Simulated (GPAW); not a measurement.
Set up this calculation in GPAW 26.7.0, as an ASE script.

| Quantity | Value |
| --- | --- |
| Task | single point |
| Functional | LDA |
| Potentials or basis | the program's PAW data sets (release 1.2.1) made for this functional |
| Cutoff | 600 eV |
| Basis | pw |
| k mesh | 8 × 8 × 8 |
| Occupations | fermi-dirac, width 0.05 eV |
| Spin | no spin polarisation |
| Hubbard terms | Hf d U = 6 eV |
| Maxiter | 150 |

The structure of HfGe lies in POSCAR:

```
HfGe
1.0
    3.9335093854      0.0000000000      0.0000000000
   -1.9667546927      3.4065190538      0.0000000000
    0.0000000000      0.0000000000      3.5096193900
Hf Ge
1 1
Direct
    0.0000000000      0.0000000000      0.5000000000
    0.3333333333      0.6666666667      0.5000000000
```

The cell was built by a generator and needn't be a form met in nature.

One way to write it, as run:

run.py

```python
from ase.dft.bandgap import bandgap
from ase.io import read, write
from ase.units import GPa
from gpaw import GPAW, PW

atoms = read('POSCAR')

calc = GPAW(mode=PW(600),
            xc='LDA',
            kpts={'size': (8, 8, 8), 'gamma': True},
            occupations={'name': 'fermi-dirac', 'width': 0.05},
            setups={'Hf': ':d,6.0'},
            nbands=18,
            convergence={'density': 1e-05, 'energy': 1e-05},
            maxiter=150,
            txt='gpaw.txt')
atoms.calc = calc
energy = atoms.get_potential_energy()
forces = atoms.get_forces()
stress = atoms.get_stress()
calc.write('gs.gpw')
write('result.traj', atoms)
print(f'Energy: {energy:.6f} eV')
print('Forces (eV/A):')
print(forces.round(4))
print('Stress (GPa):', (stress / GPa).round(3))
print('Fermi level:', round(calc.get_fermi_level(), 4), 'eV')
print(f'Gap: {bandgap(calc)[0]:.4f} eV, direct: {bandgap(calc, direct=True)[0]:.4f} eV')
```

Potentials or basis: the program's PAW data sets (release 1.2.1) made for this functional, pw.

Command:

```console
$ OMP_NUM_THREADS=1 python run.py
```

It gave:

```json
{
 "Pressure": "40.9 GPa",
 "Band gap on the k mesh": "none (metal or under the smearing width)"
}
```

Caveat: the pressure on the cell as given is tens of GPa; U without spin polarisation on a metal has little footing; the U is typed as a test and isn't derived for this compound.

Wall time 31 s on 1 thread of Arm Neoverse V1, on a shared host, peak memory 0.17 GiB.
